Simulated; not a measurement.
# Al(110): molecular dynamics, part 2 of 2

Aim: see how the atoms of the slab or sheet move when hot. The start is relaxed first. Runs: 90 steps of 2 fs under a Nosé-Hoover thermostat at 500 K; 120 steps of 2 fs under a Langevin thermostat at 1000 K. The slab cell is 2×2, 5 layers thick.

DFT PBE, plane waves, PAW, scalar-relativistic, no spin polarisation. The steps go on from the part before.

**7. Snapshots as a file**

Extended XYZ, with forces in eV/Å:

```xyz
20
Lattice="8.100 0.000 0.000 0.000 5.728 0.000 0.000 0.000 18.728" Properties=species:S:1:pos:R:3:forces:R:3 pbc="T T T" time_fs=36.0 T=57 dE=0.6954
Al    0.000    0.000    1.000    0.072   -0.024    0.048
Al    4.050    0.000    1.000    0.007   -0.007   -0.155
Al    0.000    2.864    1.000   -0.016   -0.014   -0.008
Al    4.050    2.864    1.000    0.034   -0.014    0.159
Al    2.025    1.432    2.432    0.092   -0.376   -0.521
Al    6.075    1.432    2.432    0.012    0.366   -0.507
Al    2.025    4.296    2.432    0.297    0.403   -0.606
Al    6.075    4.296    2.432   -0.077   -0.483   -0.820
Al   -0.202   -0.058    3.690    1.145    0.256    0.636
Al    4.126   -0.071    3.629   -0.251    0.251    0.895
Al    0.236    2.927    3.674   -1.038   -0.392    0.652
Al    4.056    2.808    3.758   -0.100   -0.095   -0.195
Al    2.047    1.364    5.135   -0.218    0.276    0.269
Al    6.200    1.423    5.163   -0.680   -0.107    0.108
Al    2.125    4.371    5.157   -0.639   -0.157   -0.109
Al    6.075    4.094    5.099   -0.005    0.750    0.287
Al   -0.144    0.056    6.537    0.411   -0.166   -0.242
Al    3.980   -0.021    6.519    0.594    0.383   -0.246
Al    0.019    3.011    6.431    0.267   -0.298   -0.010
Al    3.987    2.950    6.407    0.094   -0.552    0.363
20
Lattice="8.100 0.000 0.000 0.000 5.728 0.000 0.000 0.000 18.728" Properties=species:S:1:pos:R:3:forces:R:3 pbc="T T T" time_fs=72.0 T=378 dE=0.2806
Al    0.000    0.000    1.000   -0.005    0.067    0.293
Al    4.050    0.000    1.000   -0.003   -0.107    0.244
Al    0.000    2.864    1.000    0.003   -0.097    0.214
Al    4.050    2.864    1.000   -0.015    0.098    0.002
Al    2.025    1.432    2.432   -0.059   -0.204   -0.397
Al    6.075    1.432    2.432    0.224   -0.043   -0.306
Al    2.025    4.296    2.432    0.089    0.036   -0.484
Al    6.075    4.296    2.432    0.110   -0.036   -0.350
Al    0.013   -0.015    3.820   -0.311    0.054   -0.473
Al    4.106   -0.054    3.806   -0.217   -0.096   -0.411
Al    0.070    2.836    3.779   -0.372   -0.016   -0.402
Al    4.024    2.737    3.687    0.013    0.436    0.474
Al    1.986    1.402    5.191    0.153    0.116    0.120
Al    6.064    1.382    5.181    0.244    0.351   -0.043
Al    2.013    4.392    5.109    0.511   -0.141    0.381
Al    6.059    4.178    5.132   -0.093    0.086    0.252
Al   -0.115    0.053    6.491    0.299    0.028    0.154
Al    4.129    0.083    6.443   -0.325   -0.452    0.311
Al    0.125    3.027    6.386   -0.405   -0.382    0.527
Al    3.963    2.844    6.446    0.161    0.303   -0.105
20
Lattice="8.100 0.000 0.000 0.000 5.728 0.000 0.000 0.000 18.728" Properties=species:S:1:pos:R:3:forces:R:3 pbc="T T T" time_fs=108.0 T=341 dE=0.4660
Al    0.000    0.000    1.000   -0.040    0.003    0.303
Al    4.050    0.000    1.000   -0.050    0.001    0.382
Al    0.000    2.864    1.000   -0.007    0.001    0.332
Al    4.050    2.864    1.000    0.012    0.010    0.249
Al    2.025    1.432    2.432    0.049    0.152   -0.142
Al    6.075    1.432    2.432   -0.386   -0.397   -0.385
Al    2.025    4.296    2.432   -0.129   -0.191   -0.196
Al    6.075    4.296    2.432   -0.074    0.205   -0.051
Al    0.165    0.041    3.806   -0.760   -0.441   -0.130
Al    3.987   -0.045    3.856    0.216    0.229   -0.522
Al   -0.268    2.746    3.805    1.304    0.787    0.091
Al    3.995    2.824    3.776    0.188    0.064   -0.100
Al    1.983    1.504    5.295    0.248   -0.197   -0.383
Al    5.993    1.475    5.190    0.275   -0.197    0.214
Al    2.039    4.332    5.211   -0.131   -0.108    0.135
Al    6.031    4.338    5.273    0.389   -0.172   -0.218
Al    0.043    0.041    6.490   -0.263   -0.098    0.042
Al    4.164    0.034    6.506   -0.611   -0.084    0.305
Al    0.079    2.893    6.528   -0.424    0.164   -0.095
Al    4.012    2.828    6.479    0.193    0.267    0.167
20
Lattice="8.100 0.000 0.000 0.000 5.728 0.000 0.000 0.000 18.728" Properties=species:S:1:pos:R:3:forces:R:3 pbc="T T T" time_fs=144.0 T=383 dE=0.5082
Al    0.000    0.000    1.000    0.006   -0.013    0.220
Al    4.050    0.000    1.000    0.010    0.104    0.199
Al    0.000    2.864    1.000    0.011    0.053    0.456
Al    4.050    2.864    1.000    0.009   -0.070    0.416
Al    2.025    1.432    2.432   -0.230    0.245   -0.056
Al    6.075    1.432    2.432   -0.151   -0.045   -0.024
Al    2.025    4.296    2.432   -0.162   -0.167    0.002
Al    6.075    4.296    2.432   -0.252    0.103   -0.027
Al    0.012   -0.043    3.725    0.134    0.396    0.464
Al    3.943    0.041    3.705    0.489    0.004    0.763
Al   -0.132    2.930    3.833    0.602   -0.327    0.080
Al    4.051    2.966    3.854    0.166   -0.167   -0.208
Al    2.077    1.527    5.269   -0.186   -0.322   -0.154
Al    6.054    1.518    5.259   -0.165   -0.381   -0.212
Al    2.046    4.229    5.373   -0.249    0.159   -0.524
Al    6.127    4.453    5.348   -0.302   -0.087   -0.358
Al    0.123    0.001    6.513   -0.250    0.122   -0.111
Al    3.945   -0.074    6.710    0.241    0.465   -0.580
Al   -0.141    2.792    6.672    0.400    0.204   -0.354
Al    4.146    2.919    6.577   -0.122   -0.278    0.009
20
Lattice="8.100 0.000 0.000 0.000 5.728 0.000 0.000 0.000 18.728" Properties=species:S:1:pos:R:3:forces:R:3 pbc="T T T" time_fs=180.0 T=226 dE=0.8176
Al    0.000    0.000    1.000    0.040    0.000    0.349
Al    4.050    0.000    1.000    0.050    0.052    0.380
Al    0.000    2.864    1.000    0.017    0.012    0.531
Al    4.050    2.864    1.000   -0.014   -0.043    0.413
Al    2.025    1.432    2.432    0.038    0.040   -0.177
Al    6.075    1.432    2.432    0.123    0.247   -0.086
Al    2.025    4.296    2.432    0.369    0.284   -0.100
Al    6.075    4.296    2.432    0.194   -0.020   -0.095
Al   -0.111    0.023    3.802    0.598    0.353   -0.182
Al    4.091    0.136    3.821   -0.227   -0.326    0.056
Al    0.264    3.011    3.887   -1.521   -0.790   -0.296
Al    4.162    3.042    3.854   -0.433   -0.280    0.080
Al    2.108    1.428    5.169   -0.186    0.135    0.214
Al    6.049    1.411    5.269   -0.004    0.408   -0.191
Al    1.984    4.184    5.356    0.653    0.261    0.010
Al    6.114    4.498    5.277   -0.282   -0.669   -0.018
Al    0.093    0.005    6.505   -0.114    0.092    0.145
Al    3.802   -0.007    6.693    0.636    0.086   -0.338
Al   -0.226    2.784    6.665    0.448    0.238   -0.320
Al    4.237    2.921    6.680   -0.385   -0.080   -0.377
```

On run 1: Against a set 500 K the second half averages 330 K with a spread of 50 K (in equilibrium 12 atoms would scatter by about 118 K, over a far longer run); 28 meV/atom has gone into potential energy, and a thermostat that acts over some 100 fs has not made it up in 180 fs. The conserved energy strays from its start by at most 0.07 meV/atom, 0.3 % of the mean kinetic energy, which is good for a step of 2 fs. No atom gets farther than 0.33 Å from its start, with the drift of the whole removed, against a typical distance of 2.7 Å between sites at the start.

**8. Run 2**

120 steps of 2 fs under a Langevin thermostat at 1000 K, starting from the last frame of an earlier run, with new velocities.

input.yaml reads:

```yaml
crystal:
  lattice:
    - [8.1, 0.0, 0.0]
    - [0.0, 5.727565, 0.0]
    - [0.0, 0.0, 18.727565]
  atoms:
    - { symbol: Al, position: [0.0, 0.0, 0.05339721] }
    - { symbol: Al, position: [0.5, 0.0, 0.05339721] }
    - { symbol: Al, position: [0.0, 0.5, 0.05339721] }
    - { symbol: Al, position: [0.5, 0.5, 0.05339721] }
    - { symbol: Al, position: [0.25, 0.25, 0.12985621] }
    - { symbol: Al, position: [0.75, 0.25, 0.12985621] }
    - { symbol: Al, position: [0.25, 0.75, 0.12985621] }
    - { symbol: Al, position: [0.75, 0.75, 0.12985621] }
    - { symbol: Al, position: [-0.01374352, 0.00395243, 0.20302816] }
    - { symbol: Al, position: [0.50508976, 0.02374053, 0.20400362] }
    - { symbol: Al, position: [0.03257653, 0.52579257, 0.20757763] }
    - { symbol: Al, position: [0.5137858, 0.5311946, 0.20578039] }
    - { symbol: Al, position: [0.26023491, 0.24926513, 0.2760203] }
    - { symbol: Al, position: [0.74682616, 0.24643173, 0.28136903] }
    - { symbol: Al, position: [0.24499956, 0.73052889, 0.28598837] }
    - { symbol: Al, position: [0.75479736, 0.78527563, 0.2817955] }
    - { symbol: Al, position: [0.01145612, 0.00087188, 0.3473252] }
    - { symbol: Al, position: [0.4693446, -0.00119776, 0.35739719] }
    - { symbol: Al, position: [-0.02785657, 0.4860905, 0.35591215] }
    - { symbol: Al, position: [0.52311253, 0.5099546, 0.35667035] }
basis:
  ecutwfc: 420.0
kpoints:
  mp_grid: { grid: [2, 3, 1] }
hamiltonian:
  xc: pbe
scf:
  occupations: { method: fermi_dirac, width: 0.05 }
  lower_state_search: "off"
md:
  timestep: 2
  n_steps: 120
  ensemble: nvt_langevin
  temperature: 1000.0
  initial_velocities: maxwell_boltzmann
  seed: 115592
  friction: 0.01
  constraints: [{ sites: [0, 1, 2, 3, 4, 5, 6, 7] }]
```

Run with:

```
> dft run input.yaml --threads 1 --pin off --max-ram 3072MiB --backend cpu --events-out ev --progress --plain --runs-dir out
```

Log, shortened:

```text
Warning: md: disabling space-group detection — thermal motion breaks the input geometry's symmetry, so no spatial operation reduces the k-mesh or symmetrises the density; time reversal is kept, so that k and −k are solved as one point where they differ and the mesh holds both, and exact [...]
Warning: RAYON_NUM_THREADS=1 ignored (pool sized by the plan → 1); use --threads N
[...]
Pseudopotentials: kind: paw
Pseudopotential: Al, paw, valence charge 3, recommended cutoff 420 eV (normal), Al.paw
Functional definition: PBE
[...]
Crystal: 20 atoms, lattice volume = 868.833 Å³
Basis set: ecut = 420 eV, 17063 PW (Γ), exchange–correlation on 120×80×256 points (8 copies of the dense FFT grid, shifted against one another)
Bands: 50, of which v1, the nominal top of the filled ones, is band 30 counted from 1 (29 counted from 0)
Symmetry: 1 space group operations
k-points: 4 of 6 (time reversal used)
[...]
SCF iter   1: F=—  HF=-10744.026773 eV  |F-HF|=—  |Δ(HF+E_count)|=         —  Δρ=1.86e-3  dr2=2.86e-1  ethr=1.77e-3  ⟨swp⟩=8.5  Hψ=1149  notcnv=0  defer=8
[...]
md step     0: t =     0.00 fs  T =  1000.0 K  F+E_penalty+E_count = -10743.99565386 eV  E_kin = 1.551120 eV  (9 SCF iters)
[...]
md step     7: t =    14.00 fs  T =  1136.9 K  F+E_penalty+E_count = -10743.94174764 eV  E_kin = 1.763490 eV  (5 SCF iters)
[...]
md step    14: t =    28.00 fs  T =   792.3 K  F+E_penalty+E_count = -10743.64045447 eV  E_kin = 1.228940 eV  (5 SCF iters)
[...]
md step    21: t =    42.00 fs  T =   792.2 K  F+E_penalty+E_count = -10743.49255742 eV  E_kin = 1.228869 eV  (5 SCF iters)
[...]
md step    28: t =    56.00 fs  T =   763.7 K  F+E_penalty+E_count = -10743.02958448 eV  E_kin = 1.184610 eV  (5 SCF iters)
md step    29: t =    58.00 fs  T =   641.2 K  F+E_penalty+E_count = -10743.00547781 eV  E_kin = 0.994561 eV  (5 SCF iters)
md step    30: t =    60.00 fs  T =   713.4 K  F+E_penalty+E_count = -10742.99920415 eV  E_kin = 1.106495 eV  (7 SCF iters)
```

**9. More of the same log: dynamics from the last frame of the run before**

Output, continued, shortened:

```text
md step    31: t =    62.00 fs  T =   666.7 K  F+E_penalty+E_count = -10743.00817790 eV  E_kin = 1.034086 eV  (5 SCF iters)
[...]
md step    47: t =    94.00 fs  T =   883.5 K  F+E_penalty+E_count = -10743.24347903 eV  E_kin = 1.370419 eV  (5 SCF iters)
[...]
md step    63: t =   126.00 fs  T =  1240.6 K  F+E_penalty+E_count = -10743.53091314 eV  E_kin = 1.924382 eV  (5 SCF iters)
[...]
md step    79: t =   158.00 fs  T =  1363.0 K  F+E_penalty+E_count = -10743.46180951 eV  E_kin = 2.114167 eV  (5 SCF iters)
[...]
md step    95: t =   190.00 fs  T =   854.9 K  F+E_penalty+E_count = -10742.69514536 eV  E_kin = 1.326010 eV  (5 SCF iters)
[...]
md step   120: t =   240.00 fs  T =   919.3 K  F+E_penalty+E_count = -10742.38514611 eV  E_kin = 1.425875 eV  (7 SCF iters)
NSCF: frozen V_eff on 4 k-points
[...]
SCF converged after 7 iterations
Free energy (F): -10742.385146 eV
[...]
E sigma→0 (E₀):  -10742.338921 eV
Entropy (-TS):   -0.092450 eV (-4.622 meV/atom)
Fermi energy:    0.502806 eV
[...]
--- Forces (eV/Å), atoms counted from 1 ---
  atom   1  Al     0.00551543    -0.08331291     0.30282034
  atom   2  Al     0.00493493     0.08700407     0.60640474
  atom   3  Al    -0.01015410     0.14116875     0.48705096
  atom   4  Al    -0.01279239    -0.05809477     0.44889115
  atom   5  Al     0.50224443     0.11133660    -0.10162111
  atom   6  Al    -0.40538949     0.38382848    -0.44441812
  atom   7  Al    -0.02236784     0.06899899    -0.19879270
  atom   8  Al     0.49292768     0.57643000    -0.31675040
[...]
--- Band table (eV) ---
[...]
--- MD trajectory: 120 steps, t = 0.0 → 240.0 fs ---
  final state: T = 919.3 K   F+E_penalty+E_count = -10742.38514611 eV   E_kin = 1.425875 eV
```

Run time: 19 min. Hardware: 1 thread of AMD EPYC 7R13 (Zen 3), shared host; peak memory 0.92 GiB.

**10. The trajectory**

The trajectory, every 7 steps (energies from step 0); msd is the mean square displacement from the start, of the atoms that may move:

| time (fs) | T (K) | potential energy change (meV/atom) | msd Al (Å²) |
| --- | --- | --- | --- |
| 0.0 | 1000 | 0.0 | 0.000 |
| 14.0 | 1137 | 2.7 | 0.019 |
| 28.0 | 792 | 17.8 | 0.065 |
| 42.0 | 792 | 25.2 | 0.114 |
| 56.0 | 764 | 48.3 | 0.156 |
| 70.0 | 756 | 45.9 | 0.170 |
| 84.0 | 858 | 45.2 | 0.179 |
| 98.0 | 1013 | 34.8 | 0.168 |
| 112.0 | 1217 | 29.2 | 0.149 |
| 126.0 | 1241 | 23.2 | 0.134 |
| 140.0 | 1086 | 29.2 | 0.140 |
| 154.0 | 1300 | 25.3 | 0.152 |
| 168.0 | 943 | 41.5 | 0.170 |
| 182.0 | 809 | 64.5 | 0.193 |
| 196.0 | 1047 | 58.6 | 0.202 |
| 210.0 | 1341 | 49.8 | 0.214 |
| 224.0 | 1267 | 56.7 | 0.234 |
| 238.0 | 870 | 78.8 | 0.261 |
| 240.0 | 919 | 80.5 | 0.264 |

time (fs), T (K) and a bar:
```
      0.0       1000 #############
     10.0       1233 ######################
     20.0        959 ###########
     32.0        857 #######
     42.0        792 #####
     52.0        729 ##
     62.0        667 
     74.0        955 ###########
     84.0        858 #######
     94.0        884 ########
    104.0       1083 ################
    114.0       1149 ###################
    126.0       1241 ######################
    136.0       1184 ####################
    146.0       1228 ######################
    156.0       1329 #########################
    166.0       1043 ##############
    178.0        703 #
    188.0        821 ######
    198.0       1124 ##################
    208.0       1448 ##############################
    220.0       1323 #########################
    230.0       1103 #################
    240.0        919 ##########
```

**11. Snapshots as a file**

Extended XYZ, with forces in eV/Å:

```xyz
20
Lattice="8.100 0.000 0.000 0.000 5.728 0.000 0.000 0.000 18.728" Properties=species:S:1:pos:R:3:forces:R:3 pbc="T T T" time_fs=48.0 T=815 dE=0.7206
Al    0.000    0.000    1.000    0.009   -0.184    0.271
Al    4.050    0.000    1.000   -0.004    0.052   -0.414
Al    0.000    2.864    1.000    0.056    0.192    0.066
Al    4.050    2.864    1.000    0.036   -0.086    0.221
Al    2.025    1.432    2.432    0.105    0.039   -0.336
Al    6.075    1.432    2.432   -0.147   -0.038   -0.531
Al    2.025    4.296    2.432   -0.181   -0.066   -0.528
Al    6.075    4.296    2.432    0.618    0.044   -0.469
Al    0.040   -0.114    3.833   -0.089   -0.491   -0.403
Al    4.136    0.152    3.566   -0.418   -0.023    0.517
Al   -0.103    2.516    3.688    0.644    1.245    1.021
Al    4.153    3.109    3.734   -0.108   -0.930    0.130
Al    2.327    1.487    5.146   -0.549   -0.579   -0.029
Al    6.005    1.337    5.397    0.698    0.451   -0.570
Al    2.115    4.095    5.058   -0.746    0.554    0.352
Al    6.119    4.173    5.189    1.314   -0.287   -0.239
Al    0.434   -0.016    6.405   -0.702   -0.044    0.454
Al    4.247   -0.264    6.130   -1.625    0.369    1.188
Al   -0.193    2.788    6.731    0.670    0.096   -0.551
Al    3.997    2.899    6.658    0.420   -0.313   -0.149
20
Lattice="8.100 0.000 0.000 0.000 5.728 0.000 0.000 0.000 18.728" Properties=species:S:1:pos:R:3:forces:R:3 pbc="T T T" time_fs=96.0 T=922 dE=0.7238
Al    0.000    0.000    1.000    0.116   -0.130   -0.047
Al    4.050    0.000    1.000    0.058    0.049   -0.362
Al    0.000    2.864    1.000    0.006    0.135    0.300
Al    4.050    2.864    1.000    0.050   -0.058    0.311
Al    2.025    1.432    2.432    0.017    0.096   -0.908
Al    6.075    1.432    2.432    0.346   -0.181   -0.402
Al    2.025    4.296    2.432   -0.035   -0.660   -1.505
Al    6.075    4.296    2.432    0.043    0.034   -0.640
Al    0.031   -0.288    3.696    0.038    1.041   -0.149
Al    3.868   -0.053    3.584    1.476    0.414    0.330
Al    0.162    2.615    3.890   -0.157   -0.164   -0.840
Al    4.354    2.869    3.861   -0.799   -0.058   -0.932
Al    2.163    1.494    5.072    0.545    0.082    0.795
Al    6.202    1.186    5.148   -0.073   -0.178    0.284
Al    2.108    4.364    4.956   -0.120   -0.828    1.269
Al    6.531    3.983    5.061   -1.736    0.874    0.859
Al    0.341    0.036    6.409   -0.588   -0.034    0.324
Al    4.199   -0.265    6.190    0.184    0.697    0.406
Al    0.043    2.862    6.670    0.697   -0.413    0.080
Al    4.191    2.903    6.348   -0.068   -0.720    0.827
20
Lattice="8.100 0.000 0.000 0.000 5.728 0.000 0.000 0.000 18.728" Properties=species:S:1:pos:R:3:forces:R:3 pbc="T T T" time_fs=144.0 T=1219 dE=0.6056
Al    0.000    0.000    1.000    0.036    0.018    0.197
Al    4.050    0.000    1.000    0.090    0.022    0.381
Al    0.000    2.864    1.000    0.049   -0.008   -0.075
Al    4.050    2.864    1.000    0.055   -0.037    0.284
Al    2.025    1.432    2.432    0.460    0.023   -0.129
Al    6.075    1.432    2.432    0.285   -0.403   -0.932
Al    2.025    4.296    2.432    0.564   -0.237    0.140
Al    6.075    4.296    2.432    0.082    0.084    0.188
Al    0.186   -0.036    3.762   -0.135   -0.464   -0.104
Al    4.144    0.083    3.860   -0.238   -1.208   -0.083
Al   -0.008    2.699    3.639    0.314    0.839    0.702
Al    4.268    2.641    3.800   -0.609    1.506    0.185
Al    2.317    1.521    5.378    0.014   -0.649   -0.903
Al    6.341    1.261    5.064   -0.425    0.318    0.946
Al    2.270    4.312    5.356    0.286    0.337   -0.693
Al    6.084    4.242    5.607    1.289    0.421   -1.071
Al    0.221    0.005    6.363   -0.029   -0.184    0.458
Al    4.135    0.107    6.742    0.303   -0.142   -0.287
Al    0.432    2.791    6.364   -1.709    0.386    0.315
Al    4.309    2.874    6.538   -0.683   -0.621    0.482
20
Lattice="8.100 0.000 0.000 0.000 5.728 0.000 0.000 0.000 18.728" Properties=species:S:1:pos:R:3:forces:R:3 pbc="T T T" time_fs=192.0 T=923 dE=1.2640
Al    0.000    0.000    1.000   -0.030    0.121    0.331
Al    4.050    0.000    1.000   -0.071   -0.067    0.353
Al    0.000    2.864    1.000   -0.003   -0.081    0.501
Al    4.050    2.864    1.000    0.024    0.095    0.304
Al    2.025    1.432    2.432    0.600    0.374   -0.283
Al    6.075    1.432    2.432    0.076    0.142    0.273
Al    2.025    4.296    2.432    0.061   -0.068   -0.195
Al    6.075    4.296    2.432   -0.009    0.330   -0.304
Al    0.306    0.089    3.756   -1.083   -0.048    0.372
Al    4.310    0.042    4.022    0.126    0.714   -0.100
Al   -0.310    3.088    3.946    0.542   -0.213   -1.403
Al    4.067    3.163    3.810    0.612   -1.244    0.135
Al    2.338    1.418    5.227    0.150    0.465    0.072
Al    6.290    1.582    5.668   -0.504   -0.396   -0.850
Al    2.404    4.459    5.378   -0.336   -0.570    0.280
Al    6.219    4.527    5.748   -0.407   -0.677   -0.417
Al    0.272   -0.002    6.434    0.426    0.065    0.323
Al    4.265    0.177    6.970   -0.302   -0.928   -0.394
Al    0.327    2.779    6.259    0.698    0.527    1.452
Al    4.329    2.677    6.967   -0.569    1.459   -0.451
20
Lattice="8.100 0.000 0.000 0.000 5.728 0.000 0.000 0.000 18.728" Properties=species:S:1:pos:R:3:forces:R:3 pbc="T T T" time_fs=240.0 T=919 dE=1.6105
Al    0.000    0.000    1.000    0.005   -0.083    0.303
Al    4.050    0.000    1.000    0.005    0.087    0.606
Al    0.000    2.864    1.000   -0.010    0.141    0.487
Al    4.050    2.864    1.000   -0.013   -0.058    0.449
Al    2.025    1.432    2.432    0.502    0.111   -0.102
Al    6.075    1.432    2.432   -0.405    0.384   -0.444
Al    2.025    4.296    2.432   -0.022    0.069   -0.199
Al    6.075    4.296    2.432    0.493    0.576   -0.317
Al   -0.062    0.432    3.784    0.354   -1.530   -0.153
Al    4.397    0.286    4.170   -0.468   -0.256   -0.385
Al   -0.047    2.955    3.870    0.518    0.769    0.110
Al    4.376    3.190    3.926   -0.603   -1.024    0.053
Al    2.356    1.828    5.184   -0.078   -0.955    0.025
Al    6.213    1.443    5.774    0.071    0.320    0.003
Al    2.348    4.375    5.051   -0.341    1.071    0.351
Al    6.315    4.294    5.369    0.170    0.347    0.484
Al    0.468    0.163    6.279   -0.063    0.054    0.723
Al    4.127   -0.292    7.080    0.072    2.000   -0.790
Al    0.640    3.210    6.953   -0.173   -0.263   -0.537
Al    4.163    3.035    7.057   -0.014   -1.761   -0.666
```

On run 2: Against a set 1000 K the second half averages 1132 K with a spread of 202 K (in equilibrium 12 atoms would scatter by about 236 K, over a far longer run). The farthest move is 1.01 Å against a mean nearest distance of 2.7 Å: a large displacement, and the run is too short to tell whether atoms leave their places.

**12. Results**

The summary covers parts 1 to 2.

| quantity | value |
| --- | --- |
| relaxation of the start | 2 moves, 0.295 eV lower |
| run 1: length | 90 steps of 2 fs |
| run 1: temperature, first and last step | 500 and 226 K |
| run 1: temperature, second half | mean 330 K, from 226 to 391 K |
| run 1: potential energy, second half | +28 meV/atom from this run's first step |
| run 1: largest change of the conserved energy | 0.07 meV/atom |
| run 1: mean square displacement, second half | Al 0.028 Å² |
| run 2: length | 120 steps of 2 fs |
| run 2: temperature, first and last step | 1000 and 919 K |
| run 2: temperature, second half | mean 1132 K, from 703 to 1448 K |
| run 2: potential energy, second half | +47 meV/atom from this run's first step |
| run 2: mean square displacement, second half | Al 0.186 Å² |

What this shows: Mean temperatures of the second halves: 330 K, 1132 K. In the last run: the farthest move is 1.01 Å against a mean nearest distance of 2.7 Å: a large displacement, and the run is too short to tell whether atoms leave their places. Averages from a run of 240 fs with 20 atoms are rough.
